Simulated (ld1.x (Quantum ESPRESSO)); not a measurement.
# An ultrasoft potential for F, from input to tests, part 2 of 2

Do these settings give a usable potential? It is generated, then checked for transferability, scattering, ghosts and hardness.

ld1.x (Quantum ESPRESSO) 7.5; LDA (PW92), scalar-relativistic. Earlier steps stand in the parts before.

## (3) Testing the new file in other configurations

Input file F.test.in:

```
 &input
   title='F', zed=9., rel=1, dft='PW', iswitch=2,
   config='[He] 2s2 2p5 3d-2'
 /
 &test
   file_pseudo='F.UPF', nconf=10,
   configts(1)='2s2 2p5',
   configts(2)='2s2 2p4',
   configts(3)='2s2 2p3',
   configts(4)='2s2 2p2',
   configts(5)='2s2 2p4.5',
   configts(6)='2s2 2p5.3',
   configts(7)='2s2 2p1',
   configts(8)='2s1 2p6',
   configts(9)='2s2 2p5', lsdts(9)=1,
   configts(10)='2s2 2p4', lsdts(10)=1
 /
```

Launch:

```console
$ ld1.x < F.test.in > F.test.out
```

F.test.out, the pseudopotential blocks, each with the warnings that came before it:

```text
     ---------------------- Testing the pseudopotential ----------------------

     F
     scalar relativistic calculation

     atomic number is  9.00   valence charge is  7.00
     dft =PW   lsd =0 sic =0 latt =0  beta=0.20 tr2=1.0E-14
     mesh =1105 r(mesh) =  99.76081 xmin = -7.00 dx = 0.01250

     n l     nl             e AE (Ry)        e PS (Ry)    De AE-PS (Ry)
     1 0     2S   1( 2.00)       -2.17916       -2.17916       -0.00000
     2 1     2P   1( 5.00)       -0.83019       -0.83019        0.00000

     eps = 1.6E-18  iter =  4

     Etot =    -198.377594 Ry,     -99.188797 Ha,   -2699.064669 eV
     Etotps =   -48.966816 Ry,     -24.483408 Ha,    -666.227474 eV

     Ekin =      12.214633 Ry,       6.107316 Ha,     166.188543 eV
     Encl =     -97.699775 Ry,     -48.849887 Ha,   -1329.273156 eV
     Ehrt =      42.369509 Ry,      21.184755 Ha,     576.466542 eV
     Ecxc =      -9.809074 Ry,      -4.904537 Ha,    -133.459250 eV
     (Ecc =      -0.627929 Ry,      -0.313965 Ha,      -8.543414 eV)
     Epseu=       3.957891 Ry,       1.978945 Ha,      53.849847 eV

     ---------------------- End of pseudopotential test ----------------------

     ---------------------- Testing the pseudopotential ----------------------

     F
     scalar relativistic calculation

     atomic number is  9.00   valence charge is  7.00
     dft =PW   lsd =0 sic =0 latt =0  beta=0.20 tr2=1.0E-14
     mesh =1105 r(mesh) =  99.76081 xmin = -7.00 dx = 0.01250

     n l     nl             e AE (Ry)        e PS (Ry)    De AE-PS (Ry)
     1 0     2S   1( 2.00)       -3.46006       -3.46262        0.00255
     2 1     2P   1( 4.00)       -2.09172       -2.09439        0.00266

     eps = 6.0E-16  iter = 11

     Etot =    -196.940115 Ry,     -98.470057 Ha,   -2679.506764 eV
     Etotps =   -47.528249 Ry,     -23.764125 Ha,    -646.654771 eV
     dEtot_ae =       1.437480 Ry
     dEtot_ps =       1.438567 Ry,   Delta E=      -0.001088 Ry

     Ekin =      11.484589 Ry,       5.742295 Ha,     156.255794 eV
     Encl =     -87.781588 Ry,     -43.890794 Ha,   -1194.329351 eV
     Ehrt =      33.824235 Ry,      16.912118 Ha,     460.202163 eV
     Ecxc =      -8.771454 Ry,      -4.385727 Ha,    -119.341711 eV
     (Ecc =      -0.627929 Ry,      -0.313965 Ha,      -8.543414 eV)
     Epseu=       3.715969 Ry,       1.857985 Ha,      50.558335 eV

     ---------------------- End of pseudopotential test ----------------------

     ---------------------- Testing the pseudopotential ----------------------

     F
     scalar relativistic calculation

     atomic number is  9.00   valence charge is  7.00
     dft =PW   lsd =0 sic =0 latt =0  beta=0.20 tr2=1.0E-14
     mesh =1105 r(mesh) =  99.76081 xmin = -7.00 dx = 0.01250

     n l     nl             e AE (Ry)        e PS (Ry)    De AE-PS (Ry)
     1 0     2S   1( 2.00)       -4.96952       -4.97912        0.00960  !
     2 1     2P   1( 3.00)       -3.61028       -3.61926        0.00898  !

     eps = 3.7E-15  iter =  7

     Etot =    -194.109079 Ry,     -97.054540 Ha,   -2640.988564 eV
     Etotps =   -44.691433 Ry,     -22.345716 Ha,    -608.057921 eV
     dEtot_ae =       4.268515 Ry
     dEtot_ps =       4.275383 Ry,   Delta E=      -0.006868 Ry

     Ekin =      10.509133 Ry,       5.254567 Ha,     142.984043 eV
     Encl =     -75.883928 Ry,     -37.941964 Ha,   -1032.453433 eV
     Ehrt =      25.097619 Ry,      12.548809 Ha,     341.470500 eV
     Ecxc =      -7.502675 Ry,      -3.751338 Ha,    -102.079098 eV
     (Ecc =      -0.627929 Ry,      -0.313965 Ha,      -8.543414 eV)
     Epseu=       3.088418 Ry,       1.544209 Ha,      42.020067 eV

     ---------------------- End of pseudopotential test ----------------------

     Warning: n=2, l=1 expected 0 nodes, found 1
     ---------------------- Testing the pseudopotential ----------------------

     F
     scalar relativistic calculation

     atomic number is  9.00   valence charge is  7.00
     dft =PW   lsd =0 sic =0 latt =0  beta=0.20 tr2=1.0E-14
     mesh =1105 r(mesh) =  99.76081 xmin = -7.00 dx = 0.01250

     n l     nl             e AE (Ry)        e PS (Ry)    De AE-PS (Ry)
     1 0     2S   1( 2.00)       -6.67111       -6.68930        0.01819  !
     2 1     2P   1( 2.00)       -5.35437       -5.36663        0.01226  !

     eps = 5.6E-17  iter =  9

     Etot =    -189.644761 Ry,     -94.822381 Ha,   -2580.248426 eV
     Etotps =   -40.215515 Ry,     -20.107757 Ha,    -547.159954 eV
     dEtot_ae =       8.732833 Ry
     dEtot_ps =       8.751301 Ry,   Delta E=      -0.018469 Ry

     Ekin =       9.363055 Ry,       4.681527 Ha,     127.390846 eV
     Encl =     -62.411866 Ry,     -31.205933 Ha,    -849.156702 eV
     Ehrt =      16.910498 Ry,       8.455249 Ha,     230.079051 eV
     Ecxc =      -6.071606 Ry,      -3.035803 Ha,     -82.608403 eV
     (Ecc =      -0.627929 Ry,      -0.313965 Ha,      -8.543414 eV)
     Epseu=       1.994404 Ry,       0.997202 Ha,      27.135253 eV

     ---------------------- End of pseudopotential test ----------------------

     ---------------------- Testing the pseudopotential ----------------------

     F
     scalar relativistic calculation

     atomic number is  9.00   valence charge is  7.00
     dft =PW   lsd =0 sic =0 latt =0  beta=0.20 tr2=1.0E-14
     mesh =1105 r(mesh) =  99.76081 xmin = -7.00 dx = 0.01250

     n l     nl             e AE (Ry)        e PS (Ry)    De AE-PS (Ry)
     1 0     2S   1( 2.00)       -2.78764       -2.78842        0.00077
     2 1     2P   1( 4.50)       -1.42591       -1.42673        0.00082

     eps = 5.2E-15  iter = 11

     Etot =    -197.816709 Ry,     -98.908354 Ha,   -2691.433431 eV
     Etotps =   -48.405721 Ry,     -24.202860 Ha,    -658.593380 eV
     dEtot_ae =       0.560886 Ry
     dEtot_ps =       0.561096 Ry,   Delta E=      -0.000210 Ry

     Ekin =      11.886982 Ry,       5.943491 Ha,     161.730634 eV
     Encl =     -93.020115 Ry,     -46.510058 Ha,   -1265.603142 eV
     Ehrt =      38.173549 Ry,      19.086775 Ha,     519.377598 eV
     Ecxc =      -9.323949 Ry,      -4.661975 Ha,    -126.858794 eV
     (Ecc =      -0.627929 Ry,      -0.313965 Ha,      -8.543414 eV)
     Epseu=       3.877812 Ry,       1.938906 Ha,      52.760324 eV

     ---------------------- End of pseudopotential test ----------------------

     ---------------------- Testing the pseudopotential ----------------------

     F
     scalar relativistic calculation

     atomic number is  9.00   valence charge is  7.00
     dft =PW   lsd =0 sic =0 latt =0  beta=0.20 tr2=1.0E-14
     mesh =1105 r(mesh) =  99.76081 xmin = -7.00 dx = 0.01250

     n l     nl             e AE (Ry)        e PS (Ry)    De AE-PS (Ry)
     1 0     2S   1( 2.00)       -1.84976       -1.84963       -0.00013
     2 1     2P   1( 5.30)       -0.51071       -0.51058       -0.00013

     eps = 7.8E-15  iter =  7

     Etot =    -198.577940 Ry,     -99.288970 Ha,   -2701.790515 eV
     Etotps =   -49.167156 Ry,     -24.583578 Ha,    -668.953238 eV
     dEtot_ae =      -0.200346 Ry
     dEtot_ps =      -0.200340 Ry,   Delta E=      -0.000006 Ry

     Ekin =      12.368170 Ry,       6.184085 Ha,     168.277521 eV
     Encl =    -100.198078 Ry,     -50.099039 Ha,   -1363.264306 eV
     Ehrt =      44.750845 Ry,      22.375423 Ha,     608.866270 eV
     Ecxc =     -10.062178 Ry,      -5.031089 Ha,    -136.902912 eV
     (Ecc =      -0.627929 Ry,      -0.313965 Ha,      -8.543414 eV)
     Epseu=       3.974086 Ry,       1.987043 Ha,      54.070189 eV

     ---------------------- End of pseudopotential test ----------------------

     ---------------------- Testing the pseudopotential ----------------------

     F
     scalar relativistic calculation

     atomic number is  9.00   valence charge is  7.00
     dft =PW   lsd =0 sic =0 latt =0  beta=0.20 tr2=1.0E-14
     mesh =1105 r(mesh) =  99.76081 xmin = -7.00 dx = 0.01250

     n l     nl             e AE (Ry)        e PS (Ry)    De AE-PS (Ry)
     1 0     2S   1( 2.00)       -8.54051       -8.55898        0.01847  !
     2 1     2P   1( 1.00)       -7.30165       -7.29765       -0.00400

     eps = 6.2E-18  iter =  7

     Etot =    -183.332949 Ry,     -91.666474 Ha,   -2494.371840 eV
     Etotps =   -33.896835 Ry,     -16.948417 Ha,    -461.189930 eV
     dEtot_ae =      15.044645 Ry
     dEtot_ps =      15.069982 Ry,   Delta E=      -0.025336 Ry

     Ekin =       8.072740 Ry,       4.036370 Ha,     109.835229 eV
     Encl =     -47.699044 Ry,     -23.849522 Ha,    -648.978550 eV
     Ehrt =       9.860141 Ry,       4.930071 Ha,     134.154054 eV
     Ecxc =      -4.550372 Ry,      -2.275186 Ha,     -61.910963 eV
     (Ecc =      -0.627929 Ry,      -0.313965 Ha,      -8.543414 eV)
     Epseu=       0.419699 Ry,       0.209850 Ha,       5.710299 eV

     ---------------------- End of pseudopotential test ----------------------

     ---------------------- Testing the pseudopotential ----------------------

     F
     scalar relativistic calculation

     atomic number is  9.00   valence charge is  7.00
     dft =PW   lsd =0 sic =0 latt =0  beta=0.20 tr2=1.0E-14
     mesh =1105 r(mesh) =  99.76081 xmin = -7.00 dx = 0.01250

     n l     nl             e AE (Ry)        e PS (Ry)    De AE-PS (Ry)
     1 0     2S   1( 1.00)       -2.21471       -2.21233       -0.00239
     2 1     2P   1( 6.00)       -0.86015       -0.85996       -0.00019

     eps = 1.4E-15  iter = 10

     Etot =    -197.025824 Ry,     -98.512912 Ha,   -2680.672904 eV
     Etotps =   -47.616150 Ry,     -23.808075 Ha,    -647.850723 eV
     dEtot_ae =       1.351770 Ry
     dEtot_ps =       1.350666 Ry,   Delta E=       0.001104 Ry

     Ekin =      11.801835 Ry,       5.900918 Ha,     160.572148 eV
     Encl =     -97.427518 Ry,     -48.713759 Ha,   -1325.568909 eV
     Ehrt =      42.135038 Ry,      21.067519 Ha,     573.276397 eV
     Ecxc =      -9.778833 Ry,      -4.889416 Ha,    -133.047798 eV
     (Ecc =      -0.627929 Ry,      -0.313965 Ha,      -8.543414 eV)
     Epseu=       5.653327 Ry,       2.826664 Ha,      76.917439 eV

     ---------------------- End of pseudopotential test ----------------------

     ---------------------- Testing the pseudopotential ----------------------

     F
     scalar relativistic calculation

     atomic number is  9.00   valence charge is  7.00
     dft =PW   lsd =1 sic =0 latt =0  beta=0.20 tr2=1.0E-14
     mesh =1105 r(mesh) =  99.76081 xmin = -7.00 dx = 0.01250

     n l     nl             e AE (Ry)        e PS (Ry)    De AE-PS (Ry)
     1 0     2S   1( 1.00)       -2.23352       -2.23534        0.00182
     2 1     2P   1( 3.00)       -0.88314       -0.88439        0.00125
     1 0     2S   2( 1.00)       -2.11374       -2.11172       -0.00203
     2 1     2P   2( 2.00)       -0.76702       -0.76555       -0.00147

     eps = 3.9E-16  iter = 11

     Etot =    -198.406610 Ry,     -99.203305 Ha,   -2699.459451 eV
     Etotps =   -48.996513 Ry,     -24.498257 Ha,    -666.631522 eV
     dEtot_ae =      -0.029016 Ry
     dEtot_ps =      -0.029697 Ry,   Delta E=       0.000681 Ry

     Ekin =      12.215301 Ry,       6.107650 Ha,     166.197630 eV
     Encl =     -97.729950 Ry,     -48.864975 Ha,   -1329.683705 eV
     Ehrt =      42.391723 Ry,      21.195862 Ha,     576.768775 eV
     Ecxc =      -9.845675 Ry,      -4.922838 Ha,    -133.957236 eV
     (Ecc =      -0.627929 Ry,      -0.313965 Ha,      -8.543414 eV)
     Epseu=       3.972088 Ry,       1.986044 Ha,      54.043014 eV

     ---------------------- End of pseudopotential test ----------------------

     ---------------------- Testing the pseudopotential ----------------------

     F
     scalar relativistic calculation

     atomic number is  9.00   valence charge is  7.00
     dft =PW   lsd =1 sic =0 latt =0  beta=0.20 tr2=1.0E-14
     mesh =1105 r(mesh) =  99.76081 xmin = -7.00 dx = 0.01250

     n l     nl             e AE (Ry)        e PS (Ry)    De AE-PS (Ry)
     1 0     2S   1( 1.00)       -3.57113       -3.57781        0.00668  !
     2 1     2P   1( 3.00)       -2.20563       -2.21103        0.00540  !
     1 0     2S   2( 1.00)       -3.29539       -3.29291       -0.00247
     2 1     2P   2( 1.00)       -1.92429       -1.92318       -0.00111

     eps = 4.1E-16  iter = 14

     Etot =    -197.080076 Ry,     -98.540038 Ha,   -2681.411028 eV
     Etotps =   -47.671449 Ry,     -23.835724 Ha,    -648.603103 eV
     dEtot_ae =       1.297519 Ry
     dEtot_ps =       1.295367 Ry,   Delta E=       0.002151 Ry

     Ekin =      11.485913 Ry,       5.742957 Ha,     156.273814 eV
     Encl =     -87.909248 Ry,     -43.954624 Ha,   -1196.066257 eV
     Ehrt =      33.911426 Ry,      16.955713 Ha,     461.388455 eV
     Ecxc =      -8.940591 Ry,      -4.470296 Ha,    -121.642940 eV
     (Ecc =      -0.627929 Ry,      -0.313965 Ha,      -8.543414 eV)
     Epseu=       3.781051 Ry,       1.890526 Ha,      51.443825 eV

     ---------------------- End of pseudopotential test ----------------------
```

The tests as a table, with energies relative to 2s2 2p5. Spin-polarised rows fill open shells by Hund's rule and count from the unpolarised reference. A star marks tests that logged a warning.

| valence configuration | charge | ΔE all-electron (eV) | error AE − PS (meV) |
| --- | --- | --- | --- |
| 2s2 2p4 | +1 | 19.558 | -15 |
| 2s2 2p3 | +2 | 58.076 | -93 |
| 2s2 2p2 * | +3 | 118.816 | -251 |
| 2s2 2p4.5 | +0.5 | 7.631 | -2.9 |
| 2s2 2p5.3 | -0.3 | -2.726 | -0.1 |
| 2s2 2p1 | +4 | 204.693 | -345 |
| 2s1 2p6 | 0 | 18.392 | +15 |
| 2s2 2p5 (spin-polarised) | 0 | -0.395 | +9.3 |
| 2s2 2p4 (spin-polarised) | +1 | 17.654 | +29 |

## (4) Does it scatter like the atom?

Taken from the files of the generation run. The phase is arctan(r·u′/u) with u = r·R, unwrapped, with energies in Ry. A pole is an energy at which the radial function vanishes at the test radius. The pseudo phase is shifted by a multiple of π to meet the all-electron one at the reference energy. Levels narrower than the energy grid can be missing from the poles. Left out: s, where the overlap operator is not positive , so their phases aren't trusted. The last column is the largest difference on the grid between −1 and +1 Ry.

| channel | radius (bohr) | reference (Ry) | poles AE | poles PS | window around the reference with phases within 0.05 rad (Ry) | largest difference near zero (rad) |
| --- | --- | --- | --- | --- | --- | --- |
| p | 2.01 | -0.83 | -0.42 | -0.42 | below 2.8 | 0.000 |
| d | 2.01 | 0.05 | none | none | the whole range | 0.000 |

Phases (rad) along the scan:

```csv
E (Ry),p AE,p PS,d AE,d PS
-4.00,1.312,1.312,1.351,1.351
-3.52,1.291,1.291,1.341,1.341
-3.04,1.264,1.264,1.329,1.329
-2.56,1.225,1.225,1.314,1.314
-2.08,1.159,1.159,1.297,1.297
-1.60,1.012,1.012,1.277,1.277
-1.12,0.289,0.289,1.251,1.251
-0.64,-1.395,-1.395,1.218,1.218
-0.16,-1.684,-1.684,1.175,1.175
0.32,-1.804,-1.804,1.113,1.113
0.80,-1.900,-1.900,1.020,1.020
1.28,-2.011,-2.010,0.867,0.867
1.76,-2.174,-2.170,0.581,0.581
2.24,-2.465,-2.450,0.035,0.035
2.72,-3.018,-2.975,-0.630,-0.631
3.20,-3.702,-3.646,-1.045,-1.045
3.68,-4.124,-4.082,-1.260,-1.260
4.16,-4.341,-4.308,-1.385,-1.385
4.64,-4.464,-4.436,-1.466,-1.466
```

## (5) Cutoff and ghost test in a Bessel basis

A separate test, outside the generator: the pseudo-atom's Hamiltonian at the reference potential is diagonalised in spherical Bessel functions j_l(qr) that vanish at 20 bohr, with q² up to the cutoff.

No cutoffs are read. The overlap operator is not positive in s (lowest eigenvalue -1.016), so the test is not defined there. The ghost test is not conclusive.

## (6) What came out

What follows sums up all 2 parts.

| quantity | value |
| --- | --- |
| cutoffs | not determined |
| bound ghosts | not determined |
| largest test error (AE − PS), unpolarised tests | -345 meV, for 2s2 2p1 |
| largest phase difference near zero energy, channels read | 0.000 rad |
| lowest eigenvalue of the overlap (Bessel basis) | -1.016 (s) |
| density cutoff estimated by the generator | 1411 Ry |

The overlap operator is not positive definite in s, so a plane-wave run would break down once the basis is large enough. By total energies transferability is fair for so large an energy: the largest error is 345 meV on 204.7 eV, for 2s2 2p1. No cutoffs are read. Ghosts could not be judged. Near zero energy the phases of the channels with partial waves that could be evaluated agree within 0.001 rad. These are tests on the free atom; a crystal test is still owed.

Time and hardware: the run behind this took 1.4 s on one thread of Arm Neoverse V1. The machine was shared with other jobs.
